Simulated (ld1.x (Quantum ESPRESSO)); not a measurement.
**Pseudopotential generation for Co: PAW, PBE**

Aim: build the potential from the settings below, then test how well it stands in for the atom: other configurations, scattering, ghost states and the plane-wave cutoff that it needs.

Method: ld1.x (Quantum ESPRESSO) 7.5, PBE, scalar-relativistic.

## 1. The design

Typed settings, in words:

| Property | Result |
| --- | --- |
| element | cobalt (Co, Z = 27) |
| type | PAW |
| frozen core | [Ne] |
| valence charge | 17 |
| reference configuration | 3s2 3p6 3d7 4s2 4p0 |
| partial waves | 3s (bound): rcut 1.25, rcutus 1.50 bohr; 4s (bound): rcut 1.25, rcutus 1.50 bohr; 3p (bound): rcut 1.15, rcutus 1.25 bohr; 4p (bound, empty): rcut 1.15, rcutus 1.25 bohr; 3d (bound): rcut 1.55, rcutus 2.00 bohr; 3d channel at 0.7 Ry: rcut 1.55, rcutus 2.00 bohr; 4f channel at 0.2 Ry: rc 1.60 bohr |
| local potential | the f channel |
| core correction | not asked for |
| augmentation charge | GAUSS, radius 1.25 bohr |

The outer shells as boxes (Hund's rule for the drawing; the calculation is spin-unpolarised):

```
[Ne] core
3s [↑↓]
3p [↑↓][↑↓][↑↓]
3d [↑↓][↑↓][↑ ][↑ ][↑ ]
4s [↑↓]
4p [  ][  ][  ]
```

An earlier all-electron run gives the scale for the radii.

All-electron outer shells of the reference configuration (PBE, scalar-relativistic, ld1.x):

| shell | level (eV) | outermost node (bohr) | outermost maximum (bohr) |
| --- | --- | --- | --- |
| 2s | -899.00 | 0.08 | 0.21 |
| 2p | -769.94 | – | 0.17 |
| 3s | -102.40 | 0.31 | 0.66 |
| 3p | -65.64 | 0.28 | 0.68 |
| 3d | -8.20 | – | 0.66 |
| 4s | -5.47 | 0.96 | 2.32 |
| 4p | -1.28 | 1.05 | 3.25 |

## 2. Generation

Input file Co.in:

```
 &input
   title='Co', zed=27., rel=1, dft='PBE', iswitch=3,
   config='[Ar] 3d7 4s2 4p0 4f-2',
   nld=4, rlderiv=2.20, eminld=-10.0, emaxld=5.0, deld=0.04
 /
 &inputp
   pseudotype=3, lpaw=.true., tm=.true., lloc=3,
   nlcc=.false.,
   which_augfun='GAUSS', rmatch_augfun=1.25,
   file_pseudopw='Co.UPF', file_wfcaegen='ae.wfc', file_wfcncgen='nc.wfc', file_beta='beta', file_chi='chi', file_wfcusgen='us.wfc'
 /
7
3S  1  0   2.00   0.00  1.25  1.50  0.0
4S  2  0   2.00   0.00  1.25  1.50  0.0
3P  2  1   6.00   0.00  1.15  1.25  0.0
4P  3  1   0.00   0.00  1.15  1.25  0.0
3D  3  2   7.00   0.00  1.55  2.00  0.0
3D  3  2   0.00   0.70  1.55  2.00  0.0
4F  4  3  -2.00   0.20  1.60  1.60  0.0
 &test
   configts(1)='3s2 3p6 3d7 4s2 4p0'
 /
```

The run is started by

```bash
$ ld1.x < Co.in > Co.out
```

The output, Co.out (without the banner and most projector matrices):

```text
     Program LD1 v.7.5
     --------------------------- All-electron run ----------------------------

     Co
     scalar relativistic calculation

     atomic number is 27.00
     dft =PBE   lsd =0 sic =0 latt =0  beta=0.20 tr2=1.0E-14
     Exchange-correlation= PBE
                           (   1   4   3   4   0   0   0)
     mesh =1193 r(mesh) =  99.89935 a.u. xmin = -7.00 dx = 0.01250
     1 Ry =  13.60569312 eV, c = 137.03599908

     n l     nl                  e(Ry)          e(Ha)          e(eV)
     1 0     1S 1( 2.00)      -558.0826      -279.0413     -7593.1006
     2 0     2S 1( 2.00)       -66.0755       -33.0378      -899.0036
     2 1     2P 1( 6.00)       -56.5897       -28.2948      -769.9416
     3 0     3S 1( 2.00)        -7.5266        -3.7633      -102.4044
     3 1     3P 1( 6.00)        -4.8242        -2.4121       -65.6364
     3 2     3D 1( 7.00)        -0.6030        -0.3015        -8.2040
     4 0     4S 1( 2.00)        -0.4020        -0.2010        -5.4697
     4 1     4P 1( 0.00)        -0.0938        -0.0469        -1.2766

     final scf error:  8.6E-15 reached in  32 iterations

     Etot =   -2786.294851 Ry,   -1393.147426 Ha,  -37909.472698 eV

     Ekin =    2822.267919 Ry,    1411.133959 Ha,   38398.911213 eV
     Encl =   -6674.713191 Ry,   -3337.356595 Ha,  -90814.099355 eV
     Eh   =    1184.776043 Ry,     592.388022 Ha,   16119.699266 eV
     Exc  =    -118.625623 Ry,     -59.312811 Ha,   -1613.983821 eV

     normalization and overlap integrals

     s(1S/1S) =  1.000000  <r> =   0.0562  <r2> =    0.0042  r(max) =   0.0366
     s(2S/2S) =  1.000000  <r> =   0.2555  <r2> =    0.0770  r(max) =   0.2131
     s(2P/2P) =  1.000000  <r> =   0.2250  <r2> =    0.0622  r(max) =   0.1723
     s(3S/3S) =  1.000000  <r> =   0.7736  <r2> =    0.6913  r(max) =   0.6648
     s(3P/3P) =  1.000000  <r> =   0.8160  <r2> =    0.7864  r(max) =   0.6816
     s(3D/3D) =  1.000000  <r> =   1.0711  <r2> =    1.5569  r(max) =   0.6648
     s(4S/4S) =  1.000000  <r> =   2.8937  <r2> =    9.7888  r(max) =   2.3202
     s(4P/4P) =  1.000000  <r> =   4.4224  <r2> =   23.7598  r(max) =   3.2517

     ------------------------ End of All-electron run ------------------------

     --------------------- Generating PAW atomic setup --------------------

      Generating local pot.: lloc=3, matching radius rcloc =   1.6000

      Computing core charge for PAW:

       r > 0.37 : true rho core
       r < 0.37 : rho core = a sin(br)/r    a=  55.30  b=   7.11

      Integrated core pseudo-charge :   3.91
      Wfc-us  3S rcutus= 1.498  Estimated cut-off energy=    25.00 Ry
      Wfc-us  4S rcutus= 1.498  Estimated cut-off energy=    51.63 Ry
      Wfc-us  3P rcutus= 1.258  Estimated cut-off energy=    52.71 Ry
      Wfc-us  4P rcutus= 1.258  Estimated cut-off energy=    96.13 Ry
      Wfc-us  3D rcutus= 2.022  Estimated cut-off energy=    28.89 Ry
      Wfc-us  3D rcutus= 2.022  Estimated cut-off energy=    52.76 Ry

     Required augmentation: GAUSS   radius:    1.250000
     Message from routine us2paw:
     GAUSS augmentation functions are ususally harder than BESSEL; use BESSEL instead unless you have discontinuity in local potential

     Estimated PAW energy = -376.116505 Ryd

     The PAW screened D coefficients
     0.65036     3.12933     0.00000     0.00000     0.00000     0.00000
     3.12933     1.52696     0.00000     0.00000     0.00000     0.00000
     0.00000     0.00000    -2.25210    -0.19161     0.00000     0.00000
     0.00000     0.00000    -0.19161    -0.12594     0.00000     0.00000
     0.00000     0.00000     0.00000     0.00000    -0.90852    -0.36466
     0.00000     0.00000     0.00000     0.00000    -0.36466    -3.38257

     The PAW descreened D coefficients (US)
     3.90418    -0.00180     0.00000     0.00000     0.00000     0.00000
    -0.00180    -1.06510     0.00000     0.00000     0.00000     0.00000
     0.00000     0.00000     1.21566    -0.37444     0.00000     0.00000
     0.00000     0.00000    -0.37444    -0.30141     0.00000     0.00000
     0.00000     0.00000     0.00000     0.00000    11.03719    -0.48028
     0.00000     0.00000     0.00000     0.00000    -0.48028   -14.42499

     ------------------- End of pseudopotential generation -------------------

     [... the all-electron block is printed once more ...]


     Computing logarithmic derivative in   2.19336
     Computing logarithmic derivative in   2.19336
     Computing the partial wave expansion
     R is outside the sphere for l=    0 j= 0.00
     R is outside the sphere for l=    0 j= 0.00
     R is outside the sphere for l=    1 j= 0.00
     R is outside the sphere for l=    1 j= 0.00
     R is outside the sphere for l=    2 j= 0.00
     R is outside the sphere for l=    2 j= 0.00
       no projector for channel:   3

     ---------------------- Testing the pseudopotential ----------------------

     Co
     scalar relativistic calculation

     atomic number is 27.00   valence charge is 17.00
     dft = SLA  PW   PBX  PBC   lsd =0 sic =0 latt =0  beta=0.20 tr2=1.0E-14
     mesh =1193 r(mesh) =  99.89935 xmin = -7.00 dx = 0.01250

     n l     nl             e AE (Ry)        e PS (Ry)    De AE-PS (Ry)
     1 0     3S   1( 2.00)       -7.52658       -7.52654       -0.00004
     2 1     3P   1( 6.00)       -4.82419       -4.82415       -0.00004
     3 2     3D   1( 7.00)       -0.60298       -0.60295       -0.00003
     2 0     4S   1( 2.00)       -0.40202       -0.40201       -0.00001
     3 1     4P   1( 0.00)       -0.09383       -0.09383       -0.00000

     eps = 7.9E-15  iter =  9

     Etot =   -2786.294851 Ry,   -1393.147426 Ha,  -37909.472698 eV
     Etotps =  -376.116493 Ry,    -188.058246 Ha,   -5117.325581 eV

     Ekin =     327.566605 Ry,     163.783302 Ha,    4456.770699 eV
     Encl =    -836.229610 Ry,    -418.114805 Ha,  -11377.483453 eV
     Ehrt =     251.172246 Ry,     125.586123 Ha,    3417.372500 eV
     Ecxc =    -118.625734 Ry,     -59.312867 Ha,   -1613.985327 eV

     ---------------------- End of pseudopotential test ----------------------
```

Wall time 1.6 s (1 thread of Neoverse-V1, shared host). This counts the later configuration tests of the new file too.

Partial waves on a coarse radial grid (AE all-electron, PS pseudo):

```csv
r (bohr),4p AE,4p PS
0.100,0.0909,-0.0209
0.200,0.0707,-0.0765
0.300,-0.0222,-0.1479
0.400,-0.1073,-0.2118
0.500,-0.1565,-0.2487
0.600,-0.1691,-0.2491
0.700,-0.1535,-0.2156
0.800,-0.1195,-0.1593
0.900,-0.0749,-0.0944
1.000,-0.0253,-0.0316
1.100,0.0257,0.0248
1.200,0.0758,0.0758
1.300,0.1236,0.1236
1.400,0.1684,0.1684
1.500,0.2097,0.2097
1.600,0.2476,0.2476
1.700,0.2819,0.2819
1.800,0.3129,0.3129
1.900,0.3407,0.3407
2.000,0.3655,0.3655
2.100,0.3874,0.3874
2.200,0.4067,0.4067
2.300,0.4234,0.4234
2.400,0.4378,0.4378
2.500,0.4501,0.4501
2.600,0.4604,0.4604
```

## 3. Testing the new file in other configurations

Input file Co.test.in:

```
 &input
   title='Co', zed=27., rel=1, dft='PBE', iswitch=2,
   config='[Ar] 3d7 4s2 4p0 4f-2'
 /
 &test
   file_pseudo='Co.UPF', nconf=8,
   configts(1)='3s2 3p6 3d7 4s2 4p0',
   configts(2)='3s2 3p6 3d7 4s1 4p0',
   configts(3)='3s2 3p6 3d7 4s0 4p0',
   configts(4)='3s2 3p6 3d6 4s0 4p0',
   configts(5)='3s2 3p6 3d7.5 4s1.5 4p0',
   configts(6)='3s2 3p6 3d7 4s1 4p1',
   configts(7)='3s2 3p6 3d5 4s0 4p0',
   configts(8)='3s2 3p6 3d7 4s1.5 4p0'
 /
```

The run is started by

```bash
$ ld1.x < Co.test.in > Co.test.out
```

Co.test.out, the pseudopotential blocks, each with the warnings that came before it:

```text
     ---------------------- Testing the pseudopotential ----------------------

     Co
     scalar relativistic calculation

     atomic number is 27.00   valence charge is 17.00
     dft =SLA  PW   PBX  PBC   lsd =0 sic =0 latt =0  beta=0.20 tr2=1.0E-14
     mesh =1193 r(mesh) =  99.89935 xmin = -7.00 dx = 0.01250

     n l     nl             e AE (Ry)        e PS (Ry)    De AE-PS (Ry)
     1 0     3S   1( 2.00)       -7.52658       -7.52654       -0.00004
     2 1     3P   1( 6.00)       -4.82419       -4.82415       -0.00004
     3 2     3D   1( 7.00)       -0.60298       -0.60295       -0.00003
     2 0     4S   1( 2.00)       -0.40202       -0.40201       -0.00001
     3 1     4P   1( 0.00)       -0.09383       -0.09383       -0.00000

     eps = 7.7E-15  iter =  9

     Etot =   -2786.294851 Ry,   -1393.147426 Ha,  -37909.472698 eV
     Etotps =  -376.116493 Ry,    -188.058246 Ha,   -5117.325581 eV

     Ekin =     327.566605 Ry,     163.783302 Ha,    4456.770699 eV
     Encl =    -836.229610 Ry,    -418.114805 Ha,  -11377.483453 eV
     Ehrt =     251.172246 Ry,     125.586123 Ha,    3417.372500 eV
     Ecxc =    -118.625734 Ry,     -59.312867 Ha,   -1613.985327 eV

     ---------------------- End of pseudopotential test ----------------------

     ---------------------- Testing the pseudopotential ----------------------

     Co
     [...]
     n l     nl             e AE (Ry)        e PS (Ry)    De AE-PS (Ry)
     1 0     3S   1( 2.00)       -8.17488       -8.17290       -0.00198
     2 1     3P   1( 6.00)       -5.47350       -5.47189       -0.00161
     3 2     3D   1( 7.00)       -1.24646       -1.24491       -0.00154
     2 0     4S   1( 1.00)       -0.93803       -0.93799       -0.00004
     3 1     4P   1( 0.00)       -0.54886       -0.54893        0.00007

     eps = 3.5E-15  iter = 16

     Etot =   -2785.631149 Ry,   -1392.815574 Ha,  -37900.442564 eV
     Etotps =  -375.452736 Ry,    -187.726368 Ha,   -5108.294710 eV
     dEtot_ae =       0.663703 Ry
     dEtot_ps =       0.663757 Ry,   Delta E=      -0.000054 Ry

     [...]
     ---------------------- End of pseudopotential test ----------------------

     ---------------------- Testing the pseudopotential ----------------------

     Co
     [...]
     n l     nl             e AE (Ry)        e PS (Ry)    De AE-PS (Ry)
     1 0     3S   1( 2.00)       -8.92863       -8.92513       -0.00350
     2 1     3P   1( 6.00)       -6.22769       -6.22471       -0.00299
     3 2     3D   1( 7.00)       -1.98916       -1.98637       -0.00280
     2 0     4S   1( 0.00)       -1.53869       -1.53942        0.00073
     3 1     4P   1( 0.00)       -1.07841       -1.07888        0.00047

     eps = 4.0E-15  iter = 10

     Etot =   -2784.397424 Ry,   -1392.198712 Ha,  -37883.656885 eV
     Etotps =  -374.218749 Ry,    -187.109374 Ha,   -5091.505456 eV
     dEtot_ae =       1.897427 Ry
     dEtot_ps =       1.897744 Ry,   Delta E=      -0.000317 Ry

     [...]
     ---------------------- End of pseudopotential test ----------------------

     BEWARE! Errors in PS-KS equations
     Warning: n=1, l=0 expected 0 nodes, found 1
     Warning: n=2, l=0 expected 1 nodes, found 2
     Warning: n=2, l=1 expected 0 nodes, found 1
     ---------------------- Testing the pseudopotential ----------------------

     Co
     [...]
     n l     nl             e AE (Ry)        e PS (Ry)    De AE-PS (Ry)
     1 0     3S   1( 2.00)      -10.34477      -10.34477        0.00000
     2 1     3P   1( 6.00)       -7.62638       -7.89003        0.26365  !
     3 2     3D   1( 6.00)       -3.31966       -3.31966        0.00000
     2 0     4S   1( 0.00)       -2.38146       -2.38146        0.00000
     3 1     4P   1( 0.00)       -1.82341       -1.82341        0.00000

     eps = 7.7E-23  iter =  4

     Etot =   -2781.761040 Ry,   -1390.880520 Ha,  -37847.787048 eV
     Etotps =  -171.850702 Ry,     -85.925351 Ha,   -2338.147909 eV
     dEtot_ae =       4.533812 Ry
     dEtot_ps =     204.265791 Ry,   Delta E=    -199.731980 Ry

     [...]
     ---------------------- End of pseudopotential test ----------------------
```

5 tests gave no usable energy difference (3s2 3p6 3d6 4s0 4p0; 3s2 3p6 3d7.5 4s1.5 4p0; 3s2 3p6 3d7 4s1 4p1; 3s2 3p6 3d5 4s0 4p0; others); the test run stopped with "negative rho".

Energies count from the reference configuration 3s2 3p6 3d7 4s2 4p0; the error is all-electron less pseudo.

| valence configuration | charge | ΔE all-electron (eV) | error AE − PS (meV) |
| --- | --- | --- | --- |
| 3s2 3p6 3d7 4s1 4p0 | +1 | 9.030 | -0.7 |
| 3s2 3p6 3d7 4s0 4p0 | +2 | 25.816 | -4.3 |

## 4. Logarithmic derivatives

Taken from the files of the generation run. The phase is arctan(r·u′/u) with u = r·R, unwrapped, with energies in Ry. A pole is an energy at which the radial function vanishes at the test radius. The pseudo phase is shifted by a multiple of π to meet the all-electron one at the reference energy. Levels narrower than the energy grid can be missing from the poles. Left out: d, where the overlap operator is not positive , so their phases aren't trusted. The last column is the largest difference on the grid between −1 and +1 Ry.

```tsv
channel	radius (bohr)	reference (Ry)	poles AE	poles PS	window around the reference with phases within 0.05 rad (Ry)	largest difference near zero (rad)
s	2.19	-0.40	-7.50, 3.00	-7.50, 2.97	the whole range	0.001
p	2.19	-0.09	-4.78, 4.24	-4.78, 4.23	the whole range	0.000
f	2.19	0.20	none	none	the whole range	0.000
```

Phases (rad) along the scan:

```csv
E (Ry),s AE,s PS,f AE,f PS
-10.00,1.416,1.416,1.438,1.438
-9.52,1.411,1.411,1.435,1.435
-9.04,1.405,1.405,1.432,1.432
-8.56,1.398,1.398,1.429,1.429
-8.08,1.387,1.387,1.425,1.425
-7.60,1.284,1.284,1.422,1.422
-7.12,-1.742,-1.742,1.418,1.418
-6.64,-1.758,-1.758,1.414,1.414
-6.16,-1.769,-1.769,1.409,1.409
-5.68,-1.780,-1.780,1.404,1.404
-5.20,-1.793,-1.793,1.399,1.399
-4.72,-1.808,-1.808,1.393,1.393
-4.24,-1.825,-1.825,1.386,1.386
-3.76,-1.847,-1.847,1.378,1.378
-3.28,-1.875,-1.875,1.370,1.370
-2.80,-1.911,-1.911,1.360,1.360
-2.32,-1.962,-1.962,1.349,1.349
-1.84,-2.038,-2.039,1.336,1.336
-1.36,-2.166,-2.166,1.321,1.321
-0.88,-2.412,-2.412,1.303,1.303
-0.40,-2.942,-2.942,1.280,1.280
0.08,-3.720,-3.720,1.251,1.251
0.56,-4.197,-4.197,1.213,1.213
1.04,-4.419,-4.420,1.160,1.160
1.52,-4.539,-4.540,1.083,1.083
2.00,-4.615,-4.616,0.957,0.957
2.48,-4.668,-4.670,0.727,0.728
2.96,-4.709,-4.712,0.266,0.269
3.44,-4.744,-4.747,-0.439,-0.435
3.92,-4.776,-4.780,-0.951,-0.947
4.40,-4.806,-4.812,-1.209,-1.206
4.88,-4.838,-4.846,-1.349,-1.347
```

## 5. Cutoff and ghost test in a Bessel basis

A separate test, outside the generator: the pseudo-atom's Hamiltonian at the reference potential is diagonalised in spherical Bessel functions j_l(qr) that vanish at 20 bohr, with q² up to the cutoff.

No cutoffs are read. The overlap operator is not positive in d (lowest eigenvalue -0.001), so the test is not defined there. The ghost test is not conclusive.

## 6. What came out

| quantity | value |
| --- | --- |
| cutoffs | not determined |
| bound ghosts | not determined |
| largest test error (AE − PS) | -4.3 meV, for 3s2 3p6 3d7 4s0 4p0 (5 tests unsolved) |
| largest phase difference near zero energy, channels read | 0.001 rad |
| lowest eigenvalue of the overlap (Bessel basis) | -0.001 (d) |

The overlap operator is not positive definite in d, so a plane-wave run would break down once the basis is large enough. By total energies transferability is very good where solved: the largest error is 4.3 meV on 25.8 eV, for 3s2 3p6 3d7 4s0 4p0. The test run broke off, so later configurations gave nothing; the verdict rests on few tests. No cutoffs are read. Ghosts could not be judged. Near zero energy the phases of the channels with partial waves that could be evaluated agree within 0.001 rad. These are tests on the free atom; a crystal test is still owed.
